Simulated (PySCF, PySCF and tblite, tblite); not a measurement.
# 2,3-dimethylbutan-2-amine (C6H15N): a path driven as rotation about a bond, and NMR exchange

How fast is rotation about a bond in 2,3-dimethylbutan-2-amine (C6H15N) (`CC(C)C(C)(C)N`), and when do the exchanging lines merge?

Computed with tblite 0.8.0 (tight binding) and PySCF 2.14.0 (DFT, with response routines of our own); each step states its level. Atoms count from 0 throughout.

## 1. The starting structure

22 atoms, charge 0, multiplicity 1; geometry from: force field or distance geometry start.

Bonds of the start (Å): C0–C1 1.53, C0–H7 1.10, C0–H8 1.09, C0–H9 1.09, C1–C2 1.56, C1–C3 1.56, C1–H10 1.10, C2–H11 1.09, C2–H12 1.08, C2–H13 1.09, C3–C4 1.54, C3–C5 1.54, C3–N6 1.48, C4–H14 1.09, C4–H15 1.09, C4–H16 1.09, C5–H17 1.10, C5–H18 1.10, C5–H19 1.09, N6–H20 1.03, N6–H21 1.02.

## 2. GFN2-xTB relaxation, start minimum

The job: settings as JSON, then the geometry in Å.

```
{"job": {"xc": "GFN2-xTB", "basis": "xTB", "kind": "relax"}, "charge": 0, "multiplicity": 1}
C      1.193600     1.007500    -1.197200
C      0.718000     0.589900     0.195100
C      1.881600    -0.179200     0.889200
C     -0.634400    -0.188500     0.202100
C     -0.557400    -1.547100    -0.514000
C     -1.768600     0.644800    -0.414600
N     -1.013400    -0.471600     1.603100
H      0.457100     1.661900    -1.680500
H      1.375900     0.144100    -1.841700
H      2.114400     1.580000    -1.129900
H      0.573100     1.510100     0.777300
H      2.762500     0.452900     0.944400
H      2.140300    -1.077300     0.341000
H      1.622000    -0.465000     1.907400
H     -1.524800    -2.057700    -0.493300
H     -0.296100    -1.414600    -1.564000
H      0.183400    -2.213200    -0.067100
H     -2.740400     0.153000    -0.290300
H     -1.829000     1.638600     0.060000
H     -1.610700     0.788300    -1.481600
H     -1.140400     0.408400     2.116900
H     -1.917300    -0.945900     1.637000
```

On the command line:

```
$ OMP_NUM_THREADS=1 python ens_run.py task.json out
```

One launch serves the whole session.

What it wrote:

```text
step      E/eV     max force
  0    -637.12837    0.705
  1    -637.15665    0.299
  2    -637.16662    0.202
  3    -637.17881    0.336
  4    -637.18900    0.360
  5    -637.19595    0.200
  6    -637.20105    0.150
  7    -637.20529    0.150
  8    -637.20800    0.153
  9    -637.20977    0.086
 10    -637.21152    0.122
 11    -637.21383    0.126
 12    -637.21648    0.165
 13    -637.21874    0.126
 14    -637.22026    0.075
 15    -637.22120    0.062
 16    -637.22177    0.051
 17    -637.22211    0.037
 18    -637.22239    0.036
 19    -637.22272    0.045
 20    -637.22316    0.056
 21    -637.22364    0.055
 22    -637.22406    0.047
 23    -637.22441    0.045
 24    -637.22476    0.038
 25    -637.22513    0.043
 26    -637.22545    0.035
 27    -637.22572    0.036
 28    -637.22601    0.044
 29    -637.22634    0.055
 30    -637.22664    0.042
 31    -637.22685    0.029
 32    -637.22702    0.030
 33    -637.22722    0.042
 34    -637.22748    0.052
 35    -637.22771    0.037
 36    -637.22787    0.025
 37    -637.22797    0.020
 38    -637.22805    0.019
 39    -637.22812    0.016
 40    -637.22817    0.015
 41    -637.22822    0.016
 42    -637.22827    0.019
 43    -637.22833    0.020
 44    -637.22841    0.017
 45    -637.22848    0.018
 46    -637.22853    0.019
 47    -637.22858    0.019
 48    -637.22861    0.016
 49    -637.22864    0.014
 50    -637.22867    0.012
 51    -637.22869    0.012
 52    -637.22871    0.010
 53    -637.22872    0.008
 54    -637.22874    0.008
 55    -637.22876    0.013
 56    -637.22879    0.019
 57    -637.22883    0.021
 58    -637.22887    0.017
 59    -637.22890    0.013
 60    -637.22893    0.013
 61    -637.22896    0.014
 62    -637.22899    0.013
 63    -637.22901    0.011
 64    -637.22903    0.013
 65    -637.22906    0.017
 66    -637.22909    0.016
 67    -637.22912    0.013
 68    -637.22916    0.012
 69    -637.22919    0.014
 70    -637.22924    0.019
 71    -637.22929    0.019
 72    -637.22934    0.014
 73    -637.22939    0.022
 74    -637.22945    0.020
 75    -637.22948    0.012
 76    -637.22951    0.010
 77    -637.22952    0.008
 78    -637.22954    0.010
 79    -637.22955    0.009
 80    -637.22957    0.009
 81    -637.22958    0.007
 82    -637.22960    0.011
 83    -637.22962    0.012
 84    -637.22964    0.012
 85    -637.22965    0.009
 86    -637.22967    0.010
 87    -637.22968    0.011
 88    -637.22970    0.010
 89    -637.22971    0.006
 90    -637.22972    0.005
 91    -637.22972    0.006
 92    -637.22973    0.008
 93    -637.22974    0.008
 94    -637.22976    0.008
 95    -637.22977    0.011
 96    -637.22980    0.012
 97    -637.22982    0.013
 98    -637.22985    0.011
 99    -637.22987    0.008
100    -637.22988    0.006
101    -637.22988    0.005
102    -637.22989    0.004
103    -637.22989    0.005
104    -637.22989    0.005
105    -637.22990    0.004
106    -637.22990    0.003
```

Gain 0.102 eV; displacement 0.11 Å root mean square.

## 3. Relaxed scan, rotation

The job: settings as JSON, then the geometry in Å.

```
{"job": {"xc": "GFN2-xTB", "basis": "xTB", "coordinate": [["t", [0, 1, 3, 4], 0.1111111111111111], ["t", [0, 1, 3, 5], 0.1111111111111111], ["t", [0, 1, 3, 6], 0.1111111111111111], ["t", [2, 1, 3, 4], 0.1111111111111111], ["t", [2, 1, 3, 5], 0.1111111111111111], ["t", [2, 1, 3, 6], 0.1111111111111111], ["t", [10, 1, 3, 4], 0.1111111111111111], ["t", [10, 1, 3, 5], 0.1111111111111111], ["t", [10, 1, 3, 6], 0.1111111111111111]], "kind": "drive"}, "charge": 0, "multiplicity": 1}
C      1.150397     1.045133    -1.195167
C      0.709129     0.594216     0.195552
C      1.826325    -0.213725     0.855412
C     -0.632414    -0.181479     0.213185
C     -0.535755    -1.543214    -0.477783
C     -1.742864     0.645903    -0.459986
N     -0.943186    -0.436540     1.620215
H      0.433086     1.727310    -1.642655
H      1.284917     0.194596    -1.858454
H      2.103829     1.563758    -1.118831
H      0.547493     1.494398     0.802393
H      2.678903     0.429273     1.062852
H      2.158071    -1.016381     0.202126
H      1.471581    -0.641010     1.788565
H     -1.518994    -2.008908    -0.512132
H     -0.173387    -1.439885    -1.495929
H      0.130345    -2.195946     0.077082
H     -2.712401     0.186720    -0.267649
H     -1.760676     1.660457    -0.064247
H     -1.602383     0.692463    -1.535898
H     -1.083854     0.438538     2.114146
H     -1.798573    -0.976293     1.696352
```

What it wrote:

```text
point  coordinate     E/eV
  0    -71.200     -637.20910
  1    -85.900     -637.15589
  2   -100.900     -637.07454
  3   -116.400     -637.01740
  4   -132.000     -637.03463
  5   -147.300     -637.10764
  6   -162.000     -637.17465
  7   -176.500     -637.19847
```

The highest point is number 3, 4.4 kcal/mol above the first.

## 4. Nudged elastic band, leg 1

The job, as its differences from that of step 3:

```diff
@@ -1,2 +1,2 @@
-{"job": {"xc": "GFN2-xTB", "basis": "xTB", "coordinate": [["t", [0, 1, 3, 4], 0.1111111111111111], ["t", [0, 1, 3, 5], 0.1111111111111111], ["t", [0, 1, 3, 6], 0.1111111111111111], ["t", [2, 1, 3, 4], 0.1111111111111111], ["t", [2, 1, 3, 5], 0.1111111111111111], ["t", [2, 1, 3, 6], 0.1111111111111111], ["t", [10, 1, 3, 4], 0.1111111111111111], ["t", [10, 1, 3, 5], 0.1111111111111111], ["t", [10, 1, 3, 6], 0.1111111111111111]], "kind": "drive"}, "charge": 0, "multiplicity": 1}
+{"job": {"xc": "GFN2-xTB", "basis": "xTB", "kind": "neb"}, "charge": 0, "multiplicity": 1}
 C      1.150397     1.045133    -1.195167
```

What it wrote:

```text
image   E - E0 / eV
  0       0.0000
  1       0.0334
  2       0.1198
  3       0.2128
  4       0.1714
  5       0.0574
  6       0.0267
```

The highest point is number 3, 4.9 kcal/mol above the first.

## 5. Saddle search, leg 1

The job: settings as JSON, then the geometry in Å.

```
{"job": {"xc": "GFN2-xTB", "basis": "xTB", "kind": "saddle"}, "charge": 0, "multiplicity": 1}
C      1.489551     0.379132    -1.285509
C      0.691001     0.625975    -0.003303
C      1.624445     0.408857     1.188249
C     -0.632205    -0.208056     0.117040
C     -0.783608    -1.259412    -0.986193
C     -1.827420     0.762604     0.048353
N     -0.639728    -0.960188     1.371851
H      0.911540     0.607632    -2.177231
H      1.831059    -0.649810    -1.342456
H      2.366527     1.023951    -1.285087
H      0.406312     1.684402    -0.012182
H      2.531854     0.993978     1.054186
H      1.886639    -0.641117     1.271386
H      1.159210     0.720010     2.118492
H     -1.733506    -1.778598    -0.864068
H     -0.769442    -0.812011    -1.973271
H      0.015080    -1.990556    -0.908036
H     -2.767027     0.217380     0.131665
H     -1.776982     1.481083     0.865911
H     -1.827618     1.310489    -0.891189
H     -0.709912    -0.340407     2.170113
H     -1.445769    -1.575339     1.391279
```

What it wrote:

```text
step      E/eV     max force
  0    -637.01706   0.0429
  1    -637.01726   0.0865
  2    -637.01919   0.0262
  3    -637.01800   0.0409
  4    -637.01642   0.0503
  5    -637.01598   0.0607
  6    -637.01609   0.0022
lowest wavenumbers (cm-1): -87.6 206.1 252.5 253.5 279.9 294.7
```

Point group C1; 1 imaginary mode, 88i cm⁻¹, carried by C2, C0, N6, C4. Steps downhill from it reached both ends.

## 6. Shieldings, start: PBE0/pcSseg-1 in benzene

The job: settings as JSON, then the geometry in Å.

```
{"job": {"kind": "nmr", "xc": "PBE0", "basis": "pcSseg-1", "solvent": "benzene", "pop": false}, "charge": 0, "multiplicity": 1}
C      1.150397     1.045133    -1.195167
C      0.709129     0.594216     0.195552
C      1.826325    -0.213725     0.855412
C     -0.632414    -0.181479     0.213185
C     -0.535755    -1.543214    -0.477783
C     -1.742864     0.645903    -0.459986
N     -0.943186    -0.436540     1.620215
H      0.433086     1.727310    -1.642655
H      1.284917     0.194596    -1.858454
H      2.103829     1.563758    -1.118831
H      0.547493     1.494398     0.802393
H      2.678903     0.429273     1.062852
H      2.158071    -1.016381     0.202126
H      1.471581    -0.641010     1.788565
H     -1.518994    -2.008908    -0.512132
H     -0.173387    -1.439885    -1.495929
H      0.130345    -2.195946     0.077082
H     -2.712401     0.186720    -0.267649
H     -1.760676     1.660457    -0.064247
H     -1.602383     0.692463    -1.535898
H     -1.083854     0.438538     2.114146
H     -1.798573    -0.976293     1.696352
```

What it wrote:

```text
coarse grid: 16880 points
cycle   1  E = -291.9139552557  dE =  5.099e-01  |g| = 5.421e-01  |ddm| = 3.856e+00
cycle   2  E = -291.8966268423  dE =  1.733e-02  |g| = 6.175e-01  |ddm| = 1.051e+00
cycle   3  E = -291.9897377056  dE = -9.311e-02  |g| = 4.578e-02  |ddm| = 5.788e-01
cycle   4  E = -291.9900593226  dE = -3.216e-04  |g| = 2.466e-02  |ddm| = 6.095e-02
cycle   5  E = -291.9901938712  dE = -1.345e-04  |g| = 3.613e-03  |ddm| = 2.352e-02
cycle   6  E = -291.9901966323  dE = -2.761e-06  |g| = 7.587e-04  |ddm| = 4.482e-03
final grid: 158824 points
cycle   7  E = -292.0333509007  dE = -9.070e-05  |g| = 1.093e-02  |ddm| = 5.368e-02
cycle   8  E = -292.0333397769  dE =  1.112e-05  |g| = 1.287e-02  |ddm| = 2.244e-02
cycle   9  E = -292.0333813812  dE = -4.160e-05  |g| = 8.284e-04  |ddm| = 1.244e-02
cycle  10  E = -292.0333815118  dE = -1.305e-07  |g| = 3.338e-04  |ddm| = 1.169e-03
cycle  11  E = -292.0333815372  dE = -2.546e-08  |g| = 5.020e-05  |ddm| = 3.006e-04
cycle  12  E = -292.0333815378  dE = -5.452e-10  |g| = 1.311e-05  |ddm| = 6.678e-05
converged SCF energy = -292.0333815378

GIAO shielding tensors (ppm)
atom      isotropic    diamagn.    paramagn.     s11        s22        s33       span
  0 C      167.879     247.894     -80.015    154.983    160.593    188.060     33.077
  1 C      144.736     246.381    -101.645    133.595    139.700    160.913     27.318
  2 C      167.760     247.524     -79.764    156.508    159.177    187.594     31.087
  3 C      133.785     243.650    -109.865    121.316    131.602    148.436     27.120
  4 C      164.826     248.107     -83.280    148.628    156.856    188.996     40.368
  5 C      150.900     248.340     -97.440    131.788    137.180    183.733     51.945
  6 N      193.002     316.598    -123.597    154.645    187.541    236.818     82.173
  7 H       30.602      31.444      -0.841     25.209     29.670     36.928     11.719
  8 H       30.936      31.583      -0.646     26.705     30.201     35.903      9.198
  9 H       30.768      30.173       0.596     26.052     28.411     37.842     11.790
 10 H       30.534      34.334      -3.800     27.868     29.003     34.732      6.865
 11 H       31.006      30.168       0.838     26.631     28.188     38.200     11.570
 12 H       31.143      31.289      -0.145     27.191     29.857     36.383      9.193
 13 H       29.313      30.799      -1.486     23.100     30.051     34.787     11.687
 14 H       31.029      31.812      -0.782     27.191     28.952     36.946      9.755
 15 H       30.695      31.983      -1.288     25.936     29.757     36.393     10.457
 16 H       30.672      31.713      -1.042     25.933     29.723     36.359     10.425
 17 H       30.744      31.892      -1.148     27.419     28.409     36.404      8.985
 18 H       30.778      32.064      -1.286     27.013     28.769     36.551      9.539
 19 H       30.152      31.941      -1.789     25.660     28.745     36.051     10.391
 20 H       31.162      33.682      -2.520     25.162     28.470     39.855     14.693
 21 H       30.998      33.451      -2.453     24.558     28.601     39.836     15.278
```

It took 52 s on 1 thread of Intel Xeon Platinum 8259CL at 2.50GHz, shared host; peak memory 1.1 GiB.

This run: HOMO -6.65 eV, LUMO 1.39 eV; dipole 1.43 D.

[end of part 1 of 2]
